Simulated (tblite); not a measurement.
**CH4BFO (SMILES OCBF): GFN2-xTB**

Aim: the energy difference between two shapes of CH4BFO at GFN2-xTB, from 2 runs. 

The calculation is run with tblite 0.8.0.

6 further runs of the same task are left out: 6 set aside as unsound or not needed.

## (1) The system as given

CH4BFO: 8 atoms, total charge 0, spin state singlet. As SMILES, `OCBF`. The coordinates come from a PBE0-D4/def2-TZVP relaxation. This is one conformer, not always the lowest.

Bond lengths: O1–C2 1.408 Å, C2–B3 1.560 Å, B3–F4 1.317 Å, O1–H5 0.959 Å, C2–H6 1.105 Å, C2–H7 1.105 Å, B3–H8 1.201 Å. Angles: O1–C2–B3 113.4°, C2–B3–F4 121.5°, O1–C2–H6 112.5°, O1–C2–H7 112.5°, B3–C2–H6 106.7°, B3–C2–H7 106.6°, C2–O1–H5 108.9°, C2–B3–H8 120.7°, F4–B3–H8 117.8°, H6–C2–H7 104.5°.

## (2) Energy and one-electron properties at GFN2-xTB

Contents of molecule.xyz:

```xyz
8

O     -1.240500     0.762600    -0.169300
C      0.117900     0.425000    -0.013600
B      0.368600    -1.112000     0.076000
F     -0.622900    -1.976700     0.007200
H     -1.319100     1.717500    -0.217300
H      0.563100     0.872000     0.893700
H      0.744200     0.799800    -0.843400
H      1.481000    -1.545400     0.210800
```

Contents of calc.py:

```python
import json
import numpy as np
from tblite.interface import Calculator
from tblite.interface import symbols_to_numbers

symbols = list(map(str, np.loadtxt("molecule.xyz", skiprows=2, usecols=0, dtype=str, ndmin=1)))
numbers = np.array(symbols_to_numbers(symbols))
positions = np.loadtxt("molecule.xyz", skiprows=2, usecols=(1, 2, 3), ndmin=2) / 0.52917721

calc = Calculator("GFN2-xTB", numbers, positions, charge=0, uhf=0)
calc.add("bond-orders")
calc.add("molecular-multipoles")
res = calc.singlepoint()

thr = 0.1
print(f"Total energy: {res.get('energy') * 2625.4996:.8f} kJ/mol")
eps = np.atleast_2d(res.get("orbital-energies")) * 27.211386
occ = np.atleast_2d(res.get("orbital-occupations"))
filled = occ.sum(axis=0) if eps.shape[0] == 1 else occ[0]
homo = np.nonzero(filled > 0.5)[0].max()
print("  MO   occupation   energy/eV")
for i in range(max(0, homo - 4), min(eps.shape[1], homo + 5)):
    print(f"{i + 1:4d} {filled[i]:10.4f} {eps[0, i]:12.4f}")
mu = res.get("dipole") * 2.541746
print(f"Dipole moment: {np.linalg.norm(mu):.4f} D, components " + " ".join(f"{c:.4f}" for c in mu))
q = res.get("charges")
print("atom     charge    atomic energy/Eh")
for i, (s, e) in enumerate(zip(symbols, res.get("energies"))):
    print(f"{s:<2}{i + 1:<3} {q[i]:9.4f} {e:14.6f}")
bo = res.get("bond-orders")
bo = bo[..., 0] if bo.ndim == 3 else bo
print("Bond orders above {}:".format(thr))
for i in range(len(symbols)):
    for k in range(i):
        if bo[i, k] > thr:
            print(f"  {symbols[k]}{k + 1}-{symbols[i]}{i + 1}  {bo[i, k]:.3f}")
print("traceless quadrupole (xx xy yy xz yz zz, e bohr^2):", np.round(res.get("quadrupole"), 4))
out = {k: np.asarray(res.get(k)).tolist() for k in ("energy", "gradient", "charges", "dipole", "orbital-energies", "orbital-occupations", "bond-orders", "energies", "quadrupole")}
out.update(symbols=symbols, positions=(positions * 0.529177210903).tolist())
json.dump(out, open("results.json", "w"))
```

The run is started by

```
python calc.py
```

Standard output:

```text
------------------------------------------------------------
  cycle        total energy    energy error   density error
------------------------------------------------------------
      1     -14.07322967265  -1.4165755E+01   3.1059450E-01
      2     -14.21348559907  -1.4025593E-01   1.7851546E-01
      3     -14.21613206490  -2.6464658E-03   7.0506053E-02
      4     -14.22858732354  -1.2455259E-02   2.5398069E-02
      5     -14.23097811134  -2.3907878E-03   9.8581931E-03
      6     -14.23112399268  -1.4588134E-04   2.3243734E-03
      7     -14.23112911419  -5.1215128E-06   5.7045689E-04
      8     -14.23112923594  -1.2174395E-07   1.9407400E-04
      9     -14.23112931321  -7.7269590E-08   3.6565306E-05
     10     -14.23112931310   1.1224977E-10   1.2715644E-05
------------------------------------------------------------

 total:                                   0.003 sec
Total energy: -37363.82431908 kJ/mol
  MO   occupation   energy/eV
   8     2.0000     -14.0567
   9     2.0000     -13.9288
  10     2.0000     -12.8364
  11     2.0000     -11.5621
  12     2.0000     -11.4307
  13     0.0000      -6.7328
  14     0.0000       1.2263
  15     0.0000       3.2114
  16     0.0000       4.6624
Dipole moment: 3.1890 D, components 1.9416 2.5279 0.0977
atom     charge    atomic energy/Eh
O 1     -0.4289      -4.146523
C 2     -0.0005      -2.164221
B 3      0.3748      -1.273018
F 4     -0.2254      -4.748226
H 5      0.2862      -0.428704
H 6      0.0375      -0.483298
H 7      0.0376      -0.483277
H 8     -0.0813      -0.503862
Bond orders above 0.1:
  O1-C2  1.005
  C2-B3  1.024
  B3-F4  1.172
  O1-H5  0.906
  C2-H6  0.938
  C2-H7  0.938
  B3-H8  0.959
traceless quadrupole (xx xy yy xz yz zz, e bohr^2): [-3.3854 -5.8417  1.3738 -0.7992 -0.6663  2.0116]
```

It took 0.24 s on 1 thread of Arm Neoverse N1, shared host.

Atomic charges (e):

| atom | Mulliken |
| --- | --- |
| O1 | -0.429 |
| C2 | -0.000 |
| B3 | +0.375 |
| F4 | -0.225 |
| H5 | +0.286 |
| H6 | +0.038 |
| H7 | +0.038 |
| H8 | -0.081 |

## (3) The distorted shape: energy and forces at GFN2-xTB

Contents of calc.py:

```python
"""GFN2-xTB energy and gradient with ASE"""
import json
import numpy as np
from ase.io.zmatrix import parse_zmatrix
from tblite.ase import TBLite
from ase.units import Hartree
from ase.units import Debye

mol = parse_zmatrix("""
O
C 1 1.346825
B 2 1.601028 1 111.88214
F 3 1.458094 2 116.45777 1 2.58484
H 1 1.06837 2 104.1599 3 175.42991
H 2 1.09911 1 116.46484 5 62.77716
H 2 1.089255 6 110.21386 3 -106.83273
H 3 1.136526 4 118.72749 2 -172.42628
""")
start = mol.get_positions()

mol.calc = TBLite(method="GFN2-xTB", charge=0, max_iterations=80, verbosity=0)
print(f"E: {mol.get_potential_energy() / Hartree:.6f} Eh")
print(f"Dipole: {np.linalg.norm(mol.get_dipole_moment()) / Debye:.4f} D")
for a, q in zip(mol, mol.get_charges()):
    print(f"{a.symbol}{a.index + 1} {q:+.4f}")
print("Forces (eV/angstrom):")
for a, F in zip(mol, mol.get_forces()):
    print(f"{a.symbol:<2} {F[0]:11.6f} {F[1]:11.6f} {F[2]:11.6f}")
json.dump(dict(energy=mol.get_potential_energy(), forces=mol.get_forces().tolist(), dipole=mol.get_dipole_moment().tolist(), charges=mol.get_charges().tolist(),
               symbols=mol.get_chemical_symbols(), start=start.tolist(), final=mol.positions.tolist()), open("results.json", "w"))
```

The run is started by

```
python calc.py
```

Standard output:

```text
E: -14.204537 Eh
Dipole: 3.9111 D
O1 -0.3952
C2 +0.0081
B3 +0.3736
F4 -0.2795
H5 +0.2818
H6 +0.0330
H7 +0.0357
H8 -0.0575
Forces (eV/angstrom):
O    -2.372067   -3.931280   -0.386566
C     2.445468    2.320502   -0.203288
B    -3.282215    2.326781    0.542132
F     2.565564   -2.470199   -0.242111
H     0.134751    2.924464    0.260940
H    -0.197393   -0.793200   -0.042040
H     0.057938   -0.719759    0.149766
H     0.647953    0.342691   -0.078832
```

It took 0.95 s on 1 thread of Arm Neoverse N1, shared host.

## (4) Summary of results

At GFN2-xTB:

| quantity | value |
| --- | --- |
| first shape: total energy | -14.23113 Eh |
| first shape: dipole moment | 3.19 D |
| first shape: HOMO energy | -11.43 eV |
| first shape: LUMO energy | -6.73 eV |
| first shape: HOMO–LUMO gap | 4.70 eV |
| first shape: largest force on an atom | 1.141 eV/Å |
| distorted shape: total energy | -14.20454 Eh |
| distorted shape: dipole moment | 3.91 D |
| distorted shape: largest force on an atom | 4.608 eV/Å |
| energy change with the atoms displaced | 0.724 eV |

In words: With the atoms displaced the energy rises by 0.72 eV (16.7 kcal/mol). The first shape isn't relaxed at this level, so the change isn't measured from a minimum. The largest force (first shape) is 1.14 eV/Å: the shape isn't a stationary point for this species at this level. Mulliken charges (first shape) run from -0.43 on O1 to +0.37 on B3. Mulliken charges (distorted shape) run from -0.40 on O1 to +0.37 on B3.
